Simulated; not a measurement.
# Cs2Be: a trial structure relaxed, part 3 of 3

Aim: relax Cs2Be from this start, CaCl2 type (Pnnm, No. 58), and see where it ends.

DFT PBE, scalar-relativistic, plane waves, PAW.

**5. Changed: mp_grid.shift [0.5, 0.5, 0.5]**

input.yaml

```yaml
crystal:
  lattice:
    - [8.7109929691, 0.0, 0.0]
    - [0.0, 8.7643681016, 0.0]
    - [0.0, 0.0, 5.5039424617]
  atoms:
    - { symbol: Cs, position: [0.2385667744, 0.8400453299, 0.5] }
    - { symbol: Cs, position: [0.7385667744, 0.6599546701, 0.0] }
    - { symbol: Cs, position: [0.7614332256, 0.1599546701, 0.5] }
    - { symbol: Cs, position: [0.2614332256, 0.3400453299, 0.0] }
    - { symbol: Be, position: [0.5, 0.5, 0.5] }
    - { symbol: Be, position: [0.0, 0.0, 0.0] }
basis:
  ecutwfc: 420
kpoints:
  mp_grid: { grid: [6, 6, 8], shift: [0.5, 0.5, 0.5] }
hamiltonian:
  xc: pbe
scf:
  occupations: { method: gaussian, width: 0.1 }
output:
  forces: true
  eigenvalues: true
  stress: true
```

Started as:

```sh
$ dft run input.yaml --threads 1 --pin off --max-ram 2560MiB --backend cpu --events-out ev --progress --plain --runs-dir out
```

Output, cut to the lines that bear on the results:

```text
Warning: RAYON_NUM_THREADS=1 ignored (pool sized by the plan → 1); use --threads N
[...]
Pseudopotentials: kind: paw
Pseudopotential: Cs, paw, valence charge 9, recommended cutoff 420 eV (normal), Cs.paw
Pseudopotential: Be, paw, valence charge 2, recommended cutoff 420 eV (normal), Be.paw
Functional definition: PBE
[...]
Crystal: 6 atoms, lattice volume = 420.206 Å³
[...]
  atom   3  Cs     0.00013903     0.00061728     0.00000000
  atom   4  Cs     0.00013903    -0.00061728     0.00000000
  atom   5  Be     0.00000000     0.00000000     0.00000000
  atom   6  Be     0.00000000     0.00000000     0.00000000
[...]
--- Stress (GPa, compression-positive) ---
       -0.007285       0.000000       0.000000
        0.000000       0.012670       0.000000
        0.000000       0.000000       0.000386
  P = ⅓ Tr σ = 0.0019 GPa (0.019 kbar)
--- Band table (eV; the first three rows and the last of 36) ---
[... band rows left out ...]
[...]
```

It took 14 s on 1 thread of Intel Xeon 6975P-C (Granite Rapids), shared host; peak memory 0.74 GiB.

```
    run     ending  energy change  pressure (GPa)  gap (eV)  force (eV/Å)  cycles     time
 step 4  converged              0             0.0      0.00          0.00       -  3.9 min
variant  converged  -0.2 meV/atom             0.0      0.00          0.00       8     14 s
```

Changing the k-point mesh leaves the energy as it was (-0.2 meV/atom).

**6. Second relaxation**

input.yaml

```yaml
crystal:
  lattice:
    - [8.7109929691, 0.0, 0.0]
    - [0.0, 8.7643681016, 0.0]
    - [0.0, 0.0, 5.5039424617]
  atoms:
    - { symbol: Cs, position: [0.2385667744, 0.8400453299, 0.5] }
    - { symbol: Cs, position: [0.7385667744, 0.6599546701, 0.0] }
    - { symbol: Cs, position: [0.7614332256, 0.1599546701, 0.5] }
    - { symbol: Cs, position: [0.2614332256, 0.3400453299, 0.0] }
    - { symbol: Be, position: [0.5, 0.5, 0.5] }
    - { symbol: Be, position: [0.0, 0.0, 0.0] }
basis:
  ecutwfc: 420
kpoints:
  mp_grid: { grid: [6, 6, 8] }
hamiltonian:
  xc: pbe
scf:
  occupations: { method: gaussian, width: 0.1 }
output:
  forces: true
  stress: true
  eigenvalues: true
relax:
  adjacent_minimum: "off"
  f_tol: 0.01
  max_steps: 80
  cell: { stress_tol: 0.05 }
```

Started as:

```sh
$ dft run input.yaml --threads 1 --pin off --max-ram 2560MiB --backend cpu --events-out ev --progress --plain --runs-dir out
```

Output, cut to the lines that bear on the results:

```text
Warning: RAYON_NUM_THREADS=1 ignored (pool sized by the plan → 1); use --threads N
[...]
Pseudopotentials: kind: paw
Pseudopotential: Cs, paw, valence charge 9, recommended cutoff 420 eV (normal), Cs.paw
Pseudopotential: Be, paw, valence charge 2, recommended cutoff 420 eV (normal), Be.paw
Functional definition: PBE
[...]
Crystal: 6 atoms, lattice volume = 420.206 Å³
[...]
  cell:  # Å, volume = 420.2059 Å³
    - [8.7109929691, 0.0, 0.0]
    - [0.0, 8.7643681016, 0.0]
    - [0.0, 0.0, 5.5039424617]
  atoms:
    - { symbol: Cs, position: [0.2385667744, 0.8400453299, 0.5] }
    - { symbol: Cs, position: [0.7385667744, 0.6599546701000001, 0.0] }
    - { symbol: Cs, position: [0.7614332256000002, 0.1599546701, 0.5] }
    - { symbol: Cs, position: [0.2614332256, 0.3400453299000001, 0.0] }
    - { symbol: Be, position: [0.5, 0.5, 0.5] }
    - { symbol: Be, position: [0.0, 0.0, 0.0] }
```

Run time: 66 s. Hardware: 1 thread of Intel Xeon 6975P-C (Granite Rapids), shared host; peak memory 1.1 GiB.

Step by step:

| step | energy from step 1 (eV/cell) | largest force component (eV/Å) | pressure (GPa) | volume (Å³) |
| --- | --- | --- | --- | --- |
| 1 | 0.0000 | 0.0002 | 0.00 | 420.21 |
| 2 | 0.0000 | 0.0002 | 0.00 | 420.21 |

Step 1 is the start. Step 2 repeats the geometry before it on a plane-wave basis chosen anew for that cell, so its energy need not be comparable with the rows above.

|  | before | after | change |
| --- | --- | --- | --- |
| a (Å) | 8.711 | 8.711 | 0.0 % |
| b (Å) | 8.764 | 8.764 | 0.0 % |
| c (Å) | 5.504 | 5.504 | 0.0 % |
| volume (Å³/atom) | 70.03 | 70.03 | 0.0 % |
| shortest distance (Å) | 3.723 | 3.723 | 0.0 % |
| space group (0.01 Å) | Pnnm | Pnnm | same |

Forces and stress were held to the start's 8 operations: a distortion of lower symmetry was not tested.

**7. Changing settings: accuracy low, ecutwfc left out**

input.yaml, as its differences from that of step 6:

```diff
@@ -12,4 +12,2 @@
     - { symbol: Be, position: [0.0, 0.0, 0.0] }
-basis:
-  ecutwfc: 420
 kpoints:
@@ -22,8 +20,4 @@
   forces: true
+  eigenvalues: true
   stress: true
-  eigenvalues: true
-relax:
-  adjacent_minimum: "off"
-  f_tol: 0.01
-  max_steps: 80
-  cell: { stress_tol: 0.05 }
+accuracy: low
```

Started as:

```sh
$ dft run input.yaml --threads 1 --pin off --max-ram 2560MiB --backend cpu --events-out ev --progress --plain --runs-dir out
```

Output, cut to the lines that bear on the results:

```text
Warning: RAYON_NUM_THREADS=1 ignored (pool sized by the plan → 1); use --threads N
[...]
Pseudopotentials: kind: paw
Pseudopotential: Cs, paw, valence charge 9, recommended cutoff 420 eV (normal), Cs.paw
Pseudopotential: Be, paw, valence charge 2, recommended cutoff 420 eV (normal), Be.paw
Functional definition: PBE
[...]
Crystal: 6 atoms, lattice volume = 420.206 Å³
[...]
  atom   3  Cs    -0.00014761     0.00023351     0.00000000
  atom   4  Cs    -0.00014761    -0.00023351     0.00000000
  atom   5  Be     0.00000000     0.00000000     0.00000000
  atom   6  Be     0.00000000    -0.00000000     0.00000000
[...]
--- Stress (GPa, compression-positive) ---
       -0.002410       0.000000       0.000000
        0.000000       0.010685       0.000000
        0.000000       0.000000       0.003419
  P = ⅓ Tr σ = 0.0039 GPa (0.039 kbar)
--- Band table (eV; the first three rows and the last of 80) ---
[... band rows left out ...]
[...]
```

Run time: 33 s. Hardware: 1 thread of Intel Xeon 6975P-C (Granite Rapids), shared host; peak memory 0.97 GiB.

```
    run     ending  energy change  pressure (GPa)  gap (eV)  force (eV/Å)  cycles  time
 step 6  converged              0             0.0      0.00          0.00       -  66 s
variant  converged   0.0 meV/atom             0.0      0.00          0.00       8  33 s
```

The changed keys (accuracy and ecutwfc) make no visible difference here (energy 0.0 meV/atom).

**8. Results**

This closing draws on all 3 parts. Changes of volume or cell count from the first structure of part 1.

Formation energies count from the elements, computed with the same settings in runs not shown here.

```
                          quantity                                                                      value
                              cell  a = 8.711 Å, b = 8.764 Å, c = 5.504 Å, α = 90.00°, β = 90.00°, γ = 90.00°
                       space group                                                              Pnnm (No. 58)
                            volume                                                              70.03 Å³/atom
                   gap on the mesh                                                               none (metal)
formation energy from the elements                                                             +0.838 eV/atom
```

What this shows: The space group stayed Pnnm, and from the first guess the volume went from 34.58 to 70.03 Å³/atom. The formation energy of +0.84 eV/atom is positive, so the elements lie lower than this structure; another structure of the compound can lie lower.

Counted by bands, a gap of 0.02 eV stays open on the mesh in one run that reads as metallic: the smearing reaches across it.
